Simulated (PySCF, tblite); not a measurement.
# C5H12F2GeO: geometry, infrared bands and NMR shifts

Aim: predict the infrared bands and NMR shifts of C5H12F2GeO (`CC[C@@H](CF)[Ge@H]([F])[O]C`).

Programs: tblite 0.8.0 and PySCF 2.14.0, with density-fitted response routines of our own. Each step states its level of theory. These are calculated values for one molecule in the gas phase, unless marked as measured. Atoms are numbered from 0 throughout.

### 1 The starting structure

21 atoms, charge 0, multiplicity 1; geometry from: force field or distance geometry start.

Bonds of the start (Å): C0–C1 1.52, C1–C2 1.53, C2–C3 1.55, C3–F4 1.37, C2–Ge5 1.94, Ge5–F6 1.75, Ge5–O7 1.81, O7–C8 1.40, C0–H9 1.11, C0–H10 1.11, C0–H11 1.12, C1–H12 1.12, C1–H13 1.12, C2–H14 1.11, C3–H15 1.11, C3–H16 1.12, Ge5–H17 1.55, C8–H18 1.11, C8–H19 1.12, C8–H20 1.10.

### 2 Optimising the geometry with GFN2-xTB

The job: settings as JSON, then the geometry in Å.

```
{"job": {"kind": "relax", "xc": "GFN2-xTB", "basis": "xTB"}, "charge": 0, "multiplicity": 1}
C     -2.811100    -0.435300     1.000200
C     -1.297900    -0.493400     0.939600
C     -0.715600    -0.144800    -0.434200
C     -0.910600     1.351000    -0.785000
F     -0.381300     1.616900    -2.017500
Ge     1.175900    -0.590900    -0.487200
F      1.385000    -2.303100    -0.173400
O      2.053900     0.367800     0.777900
C      3.429700     0.191700     0.562800
H     -3.268100    -1.044200     0.191000
H     -3.176500     0.613700     0.913600
H     -3.176400    -0.836900     1.976200
H     -0.873400     0.179100     1.733800
H     -0.988700    -1.538000     1.203900
H     -1.233000    -0.747700    -1.211800
H     -1.989700     1.606900    -0.788400
H     -0.402700     1.983900    -0.016700
H      1.746200    -0.262900    -1.889000
H      3.729200     0.596200    -0.425600
H      3.978400     0.772900     1.340700
H      3.717900    -0.866000     0.671600
```

On the command line:

```bash
OMP_NUM_THREADS=1 python probes_run.py task.json out
```

The driver reads the jobs from task.json and runs them one after another.

Standard output:

```text
step      E/eV     max force
  0    -879.73170    1.400
  1    -879.87549    0.800
  2    -879.95000    0.491
  3    -879.98240    0.405
  4    -880.01264    0.368
  5    -880.04020    0.323
  6    -880.07069    0.422
  7    -880.09214    0.378
  8    -880.10749    0.284
  9    -880.11879    0.284
 10    -880.12766    0.211
 11    -880.13401    0.216
 12    -880.13857    0.185
 13    -880.14292    0.216
 14    -880.14789    0.217
 15    -880.15279    0.155
 16    -880.15654    0.142
 17    -880.15920    0.125
 18    -880.16164    0.173
 19    -880.16439    0.175
 20    -880.16736    0.143
 21    -880.17013    0.121
 22    -880.17249    0.123
 23    -880.17462    0.154
 24    -880.17659    0.123
 25    -880.17818    0.085
 26    -880.17941    0.089
 27    -880.18066    0.108
 28    -880.18212    0.119
 29    -880.18371    0.086
 30    -880.18510    0.075
 31    -880.18608    0.072
 32    -880.18673    0.070
 33    -880.18725    0.045
 34    -880.18775    0.050
 35    -880.18829    0.065
 36    -880.18891    0.087
 37    -880.18955    0.082
 38    -880.19012    0.070
 39    -880.19061    0.080
 40    -880.19108    0.068
 41    -880.19164    0.083
 42    -880.19232    0.083
 43    -880.19316    0.076
 44    -880.19416    0.090
 45    -880.19528    0.084
 46    -880.19636    0.081
 47    -880.19723    0.067
 48    -880.19786    0.050
 49    -880.19838    0.052
 50    -880.19887    0.042
 51    -880.19927    0.038
 52    -880.19960    0.042
 53    -880.19990    0.037
 54    -880.20023    0.039
 55    -880.20059    0.039
 56    -880.20094    0.047
 57    -880.20128    0.042
 58    -880.20167    0.047
 59    -880.20210    0.045
 60    -880.20255    0.051
 61    -880.20291    0.047
 62    -880.20317    0.043
 63    -880.20343    0.040
 64    -880.20375    0.047
 65    -880.20406    0.048
 66    -880.20429    0.030
 67    -880.20446    0.034
 68    -880.20465    0.035
 69    -880.20493    0.055
 70    -880.20526    0.054
 71    -880.20555    0.035
 72    -880.20578    0.036
 73    -880.20602    0.053
 74    -880.20635    0.077
 75    -880.20673    0.072
 76    -880.20703    0.037
 77    -880.20722    0.030
 78    -880.20738    0.037
 79    -880.20756    0.051
 80    -880.20774    0.040
 81    -880.20787    0.030
 82    -880.20799    0.031
 83    -880.20817    0.050
 84    -880.20845    0.076
 85    -880.20881    0.077
 86    -880.20911    0.044
 87    -880.20926    0.030
 88    -880.20935    0.025
 89    -880.20945    0.029
 90    -880.20954    0.023
 91    -880.20962    0.020
 92    -880.20969    0.021
 93    -880.20975    0.022
 94    -880.20980    0.020
 95    -880.20985    0.013
 96    -880.20988    0.013
 97    -880.20992    0.020
 98    -880.20998    0.025
 99    -880.21005    0.022
100    -880.21014    0.019
101    -880.21022    0.020
102    -880.21029    0.020
103    -880.21035    0.017
104    -880.21043    0.018
105    -880.21051    0.017
106    -880.21058    0.015
107    -880.21064    0.015
108    -880.21068    0.015
109    -880.21073    0.015
110    -880.21078    0.015
111    -880.21083    0.017
112    -880.21087    0.013
113    -880.21090    0.013
114    -880.21095    0.013
115    -880.21099    0.014
116    -880.21102    0.010
117    -880.21106    0.012
118    -880.21110    0.016
119    -880.21115    0.020
120    -880.21120    0.017
121    -880.21124    0.012
122    -880.21127    0.013
123    -880.21129    0.011
124    -880.21131    0.012
125    -880.21134    0.011
126    -880.21136    0.012
127    -880.21140    0.015
128    -880.21146    0.023
129    -880.21155    0.030
130    -880.21165    0.031
131    -880.21175    0.028
132    -880.21183    0.026
133    -880.21189    0.023
134    -880.21193    0.017
135    -880.21196    0.011
136    -880.21198    0.010
137    -880.21200    0.008
```

Step by step: (not every step is listed)

```
step  energy from step 0 (eV)  largest force (eV/Å)
   0                   0.0000                1.3998
   1                  -0.1438                0.7996
   2                  -0.2183                0.4906
   3                  -0.2507                0.4052
   4                  -0.2809                0.3685
   5                  -0.3085                0.3234
   6                  -0.3390                0.4221
   7                  -0.3604                0.3783
   8                  -0.3758                0.2841
  20                  -0.4357                0.1431
  32                  -0.4550                0.0704
  44                  -0.4625                0.0901
  56                  -0.4692                0.0466
  68                  -0.4729                0.0355
  80                  -0.4760                0.0399
  92                  -0.4780                0.0210
 104                  -0.4787                0.0184
 116                  -0.4793                0.0104
 128                  -0.4798                0.0232
 132                  -0.4801                0.0256
 133                  -0.4802                0.0234
 134                  -0.4802                0.0172
 135                  -0.4803                0.0112
 136                  -0.4803                0.0098
 137                  -0.4803                0.0081
```

Distances of close pairs at the start and the end, largest changes first:

```
   bond  before (Å)  after (Å)  change (Å)
 C2–Ge5       1.944      2.010      +0.066
 Ge5–O7       1.814      1.754      -0.060
Ge5–H17       1.549      1.517      -0.032
 C1–H12       1.124      1.092      -0.032
  C2–C3       1.549      1.517      -0.032
 C0–H11       1.117      1.087      -0.029
 Ge5–F6       1.753      1.781      +0.028
 C1–H13       1.121      1.094      -0.027
```

The end geometry stands in the next job.

### 3 Infrared spectrum with GFN2-xTB

The job: settings as JSON, then the geometry in Å.

```
{"job": {"kind": "ir", "xc": "GFN2-xTB", "basis": "xTB"}, "charge": 0, "multiplicity": 1}
C     -2.672419    -0.341526     1.193541
C     -1.180947    -0.498545     0.917597
C     -0.803964    -0.153591    -0.518436
C     -1.077129     1.294610    -0.878983
F     -0.407171     1.584513    -2.053766
Ge     1.149334    -0.495120    -0.848251
F      1.414807    -2.241688    -0.623157
O      1.991456     0.275499     0.482818
C      3.366483     0.151732     0.797482
H     -3.257258    -0.914621     0.477215
H     -2.974199     0.701349     1.131777
H     -2.905371    -0.703148     2.192218
H     -0.610715     0.136359     1.599127
H     -0.886422    -1.535205     1.103547
H     -1.356738    -0.797976    -1.207665
H     -2.136446     1.495876    -1.063586
H     -0.681706     1.975175    -0.120373
H      1.851682    -0.304096    -2.178678
H      3.996905     0.528715    -0.010590
H      3.539544     0.746873     1.695364
H      3.631352    -0.888242     0.995246
```

Standard output:

```text
mode    cm-1     km/mol
  1      28.4      1.28
  2      60.0      3.82
  3      65.0      1.61
  4      81.0      1.58
  5      90.1      5.15
  6      99.7      7.02
  7     116.2      4.37
  8     155.9      5.06
  9     165.2      3.44
 10     226.4     29.80
 11     232.2      3.92
 12     253.3     11.68
 13     308.9     12.64
 14     381.2      5.62
 15     430.0     94.44
 16     448.0     67.76
 17     477.1    103.99
 18     583.5     43.80
 19     619.5     59.30
 20     627.0    117.95
 21     811.2      7.87
 22     939.9      3.32
 23     953.0      6.59
 24     990.0     44.70
 25    1028.7     24.78
 26    1045.0    177.01
 27    1069.3      9.50
 28    1120.6      6.43
 29    1128.4      1.38
 30    1137.2     12.95
 31    1142.3     12.51
 32    1174.4      6.84
 33    1216.0      2.48
 34    1251.2      3.85
 35    1287.3      2.32
 36    1317.3      5.20
 37    1342.2      0.60
 38    1409.2      0.71
 39    1413.5      1.39
 40    1445.5      0.63
 41    1474.2      3.76
 42    1475.1      3.38
 43    1481.3      2.91
 44    1500.9      3.78
 45    1507.1      3.07
 46    1832.7    398.30
 47    2933.4     16.80
 48    2949.3     19.73
 49    2949.8     50.89
 50    2958.1     11.48
 51    2960.7     32.55
 52    2965.7     28.21
 53    2978.2     39.44
 54    2979.0     16.83
 55    3033.8     40.72
 56    3037.9     39.09
 57    3044.2     27.21
```

The strongest bands and the atoms that carry them (share of the mass-weighted mode):

```
cm⁻¹  km/mol                       atoms
 430    94.4   F6 36 %, F4 15 %, C2 11 %
 448    67.8  F6 38 %, Ge5 18 %, F4 14 %
 477   104.0           O7 48 %, Ge5 20 %
 620    59.3                    H17 94 %
 627   118.0           H17 42 %, C2 26 %
1045   177.0            O7 48 %, C8 45 %
1833   398.3                    H17 98 %
2950    50.9          H18 74 %, H15 12 %
```

### 4 Nuclear shieldings: PBE0/pcSseg-1

Settings changed since step 3:

```diff
@@ -1,2 +1,2 @@
-{"job": {"kind": "ir", "xc": "GFN2-xTB", "basis": "xTB"}, "charge": 0, "multiplicity": 1}
+{"job": {"kind": "nmr", "xc": "PBE0", "basis": "pcSseg-1"}, "charge": 0, "multiplicity": 1}
 C     -2.672419    -0.341526     1.193541
```

Method: GIAO PBE0/pcSseg-1 NMR shielding, non-relativistic, gas phase.

Standard output:

```text
coarse grid: 78760 points
cycle   1  E = -2548.4603465209  dE =  1.057e-01  |g| = 1.317e+00  |ddm| = 4.002e+00
cycle   2  E = -2548.1251085319  dE =  3.352e-01  |g| = 1.933e+00  |ddm| = 2.018e+00
cycle   3  E = -2548.6697217207  dE = -5.446e-01  |g| = 2.228e-01  |ddm| = 1.405e+00
cycle   4  E = -2548.6771171252  dE = -7.395e-03  |g| = 8.725e-02  |ddm| = 1.898e-01
cycle   5  E = -2548.6782448214  dE = -1.128e-03  |g| = 1.884e-02  |ddm| = 6.663e-02
cycle   6  E = -2548.6782974372  dE = -5.262e-05  |g| = 7.473e-03  |ddm| = 1.584e-02
cycle   7  E = -2548.6783058527  dE = -8.415e-06  |g| = 1.413e-03  |ddm| = 5.520e-03
final grid: 167960 points
cycle   8  E = -2548.6783499069  dE =  2.337e-07  |g| = 1.965e-03  |ddm| = 3.083e-03
cycle   9  E = -2548.6783490289  dE =  8.781e-07  |g| = 2.997e-03  |ddm| = 3.474e-03
cycle  10  E = -2548.6783506049  dE = -1.576e-06  |g| = 2.563e-04  |ddm| = 2.064e-03
cycle  11  E = -2548.6783506164  dE = -1.148e-08  |g| = 4.224e-05  |ddm| = 1.969e-04
cycle  12  E = -2548.6783506167  dE = -2.747e-10  |g| = 6.850e-06  |ddm| = 3.149e-05
converged SCF energy = -2548.6783506167

GIAO shielding tensors (ppm)
atom      isotropic    diamagn.    paramagn.     s11        s22        s33       span
  0 C      170.294     246.532     -76.238    155.398    168.477    187.008     31.610
  1 C      165.258     248.874     -83.616    157.502    166.005    172.268     14.765
  2 C      140.437     256.772    -116.336    114.666    143.763    162.882     48.215
  3 C       98.011     245.381    -147.371     57.855     80.176    156.002     98.148
  4 F      400.226     476.421     -76.196    357.905    383.823    458.949    101.043
  5 Ge    1296.447    2757.148   -1460.701   1236.019   1298.921   1354.400    118.381
  6 F      363.833     478.772    -114.939    292.272    384.332    414.893    122.621
  7 O      302.547     407.271    -104.724    219.915    329.392    358.334    138.419
  8 C      130.037     238.633    -108.597    100.455    103.554    186.101     85.646
  9 H       30.948      29.353       1.595     26.668     29.038     37.138     10.469
 10 H       30.932      29.758       1.174     25.872     30.097     36.828     10.956
 11 H       30.382      27.850       2.532     25.419     27.492     38.236     12.817
 12 H       29.911      33.642      -3.731     23.642     31.753     34.336     10.694
 13 H       29.763      32.985      -3.221     23.097     31.432     34.761     11.664
 14 H       29.491      34.436      -4.945     27.094     28.371     33.008      5.914
 15 H       26.525      30.107      -3.582     21.118     28.312     30.146      9.028
 16 H       27.027      31.527      -4.501     23.557     27.802     29.721      6.165
 17 H       25.628      29.070      -3.442     18.777     20.838     37.269     18.492
 18 H       27.881      26.858       1.023     23.409     25.089     35.147     11.738
 19 H       27.601      27.640      -0.039     22.924     25.038     34.841     11.917
 20 H       27.614      27.362       0.252     22.525     25.429     34.887     12.362
```

It took 43 s on 1 thread of AMD EPYC 9R45, shared host; peak memory 0.99 GiB.

The references, computed at this level on geometries of the same kind, shield at (ppm): 1H TMS 31.72, 13C TMS 186.9, 19F CFCl3 170.9, 17O H2O 336.1, 73Ge GeMe4 1331. Their shielding less the atom's gives the shift. The references are single molecules in the gas phase, so shifts against H2O, NH3, PH3, H3PO4 or CFCl3 are not on the usual liquid scales and can be off by tens of ppm. Atoms listed in one row are averaged.

```
        atoms                                environment  σ (ppm)  δ (ppm)
           C3                        sp3 CH2 bonded to F     98.0     88.9
           C8                  methyl carbon bonded to O    130.0     56.9
           C2                        sp3 CH bonded to Ge    140.4     46.5
           C1                                    sp3 CH2    165.3     21.7
           C0                              methyl carbon    170.3     16.6
          H17  hydrogen on a germanium bonded to C, F, O    25.63     6.09
          H15         hydrogen on an sp3 CH2 bonded to F    26.53     5.19
          H16         hydrogen on an sp3 CH2 bonded to F    27.03     4.69
H18, H19, H20    hydrogen on a methyl carbon bonded to O    27.70     4.02
          H14         hydrogen on an sp3 CH bonded to Ge    29.49     2.23
          H13                     hydrogen on an sp3 CH2    29.76     1.95
          H12                     hydrogen on an sp3 CH2    29.91     1.81
 H9, H10, H11                hydrogen on a methyl carbon    30.75     0.96
           F6                      fluorine bonded to Ge    363.8   -192.9
           F4                  fluorine on an sp3 carbon    400.2   -229.3
          Ge5             germanium bonded to C, F, O, H     1296       35
           O7                     oxygen bonded to C, Ge    302.5     33.5
```

Charges from the same density, by scheme (e):

```
atoms  Mulliken    IAO  Hirshfeld  ESP fit
   C0     -0.24  -0.42      -0.11    -0.31
   C1     -0.24  -0.25      -0.07     0.18
   C2     -0.65  -0.35      -0.10    -0.27
   C3      0.25   0.04       0.02     0.14
   F4     -0.35  -0.33      -0.11    -0.27
  Ge5      1.19   1.21       0.51     0.68
   F6     -0.52  -0.55      -0.28    -0.38
   O7     -0.75  -0.62      -0.25    -0.35
   C8      0.00  -0.20      -0.04    -0.26
```

Mayer bond orders: C0–C1 1.05, C1–C2 0.99, C2–C3 0.98, C3–F4 0.85, C2–Ge5 0.86, Ge5–F6 0.76, Ge5–O7 0.82, O7–C8 0.90.

Orbitals, density, ELF and potential are computed afterwards from the orbital file.

Frontier orbitals at PBE0/pcSseg-1, with the share of their density that lies nearest to each atom:

```
orbital  energy (eV)                                    lies on
   HOMO        -8.09  O7 58 %; H17, H18 about 9 % each; H20 7 %
   LUMO         0.78                Ge5 22 %; H17 13 %; O7 11 %
```

ELF in a plane through or near 8 of the atoms.

Ten even steps from ' ' (0.00) to '@' (1.00):
```
                                                        
                                                        
                                                        
                                                        
                                    ..##%%==            
                                    **@@@@@@==          
          ..--::          ::####--  **@@@@@@--          
          --**++::..**==  --@@@@%%==++**##--            
          --::..**##%%##::..%%@@##******%%++..          
      --%%@@%%--%%====##..  ..----::==%%@@**..          
      ##@@@@@@==++%%%%++..  ..::..  ..++##==..          
      ++@@@@@@  ..++++::    --##++::                    
        ==##==              --....%%@@%%::              
                          ==++==--@@@@@@%%              
                        ==%%++##::--@@@@**              
                        --##%%%%==    ::                
                        ..==****--                      
                            ....                        
                                                        
                                                        
```
The map spans 13.2 Å across and 10.6 Å up, centred on the molecule. Atoms in the plane (x, y in Å): C3 (1.0, -1.6), F4 (0.3, -2.7), O7 (-2.0, 0.2), C8 (-3.3, 0.6), H11 (3.0, 2.0), H12 (0.7, 1.2), H15 (2.1, -1.9), H18 (-4.0, -0.2).

log10 of the density (e/Å³) in the same plane.

Ten even steps from ' ' (-4.0) to '@' (1.1):
```
                                                        
                                                        
                                                        
                                ....::::::::..          
          ..::....        ..::::::::--====--::..        
      ..::--------::......----======++****++==::        
    ..::--++++++====------==++****++**####**==::..      
    ..--==**####******++==++**%%##########**==--..      
    ::--++##%%@@##%%%%##++++**%%######%%%%**++--..      
    ::==++##%%%%%%@@@@##**++**********####**==--..      
    ::==**%%%%####%%%%##**++******++++****++==::..      
    ::--++****++++******++++**####**++====--::..        
    ..::--====--====++++++++##%%@@####++==::..          
      ....::::::------==++**##%%%%%%##**==::..          
            ....::::--==++%%@@%%##****++==..            
                ....::--++##%%%%**++==--::              
                    ..::==******++==::::..              
                        ::======--..                    
                            ....                        
                                                        
```
The map spans 13.2 Å across and 10.6 Å up, centred on the molecule. Atoms in the plane (x, y in Å): C3 (1.0, -1.6), F4 (0.3, -2.7), O7 (-2.0, 0.2), C8 (-3.3, 0.6), H11 (3.0, 2.0), H12 (0.7, 1.2), H15 (2.1, -1.9), H18 (-4.0, -0.2).

On the surface of density 0.002 e/bohr³ the electrostatic potential runs from -1.54 V near F6 to 1.08 V near H17.

### 5 Outcome

| quantity | value |
| --- | --- |
| strongest single infrared mode (GFN2-xTB) | 1833 cm⁻¹, 398 km/mol |
| zero-point energy (GFN2-xTB) | 101.1 kcal/mol |
| 13C shifts against TMS (PBE0/pcSseg-1) | 88.9, 56.9, 46.5, 21.7, 16.6 ppm |
| 1H shifts against TMS (PBE0/pcSseg-1, means over atoms taken as alike) | 6.09, 5.19, 4.69, 4.02, 2.23, 1.95, 1.81, 0.96 ppm |
| 19F shifts against CFCl3 (PBE0/pcSseg-1) | -192.9, -229.3 ppm |
| 73Ge shifts against GeMe4 (PBE0/pcSseg-1) | 35 ppm |
| 17O shifts against H2O (PBE0/pcSseg-1) | 33.5 ppm |
| surface potential, least and greatest | -1.54 V and 1.08 V |

What this shows: Over 137 steps the energy fell by 0.480 eV; of the close pairs, C2–Ge5 changed most, 1.944 to 2.010 Å. No mode is imaginary among the 57: a minimum at this level. The strongest single mode, at 1833 cm⁻¹, moves mainly H17. Unscaled tight-binding wavenumbers are off by several per cent, some by more. Its intensities can rank the bands wrongly. At PBE0/pcSseg-1: The widest tensor belongs to O7: span 138 ppm, with a paramagnetic part of -105 ppm. Spin-orbit coupling is left out, which matters for shieldings and couplings at and beside the heavy atoms.
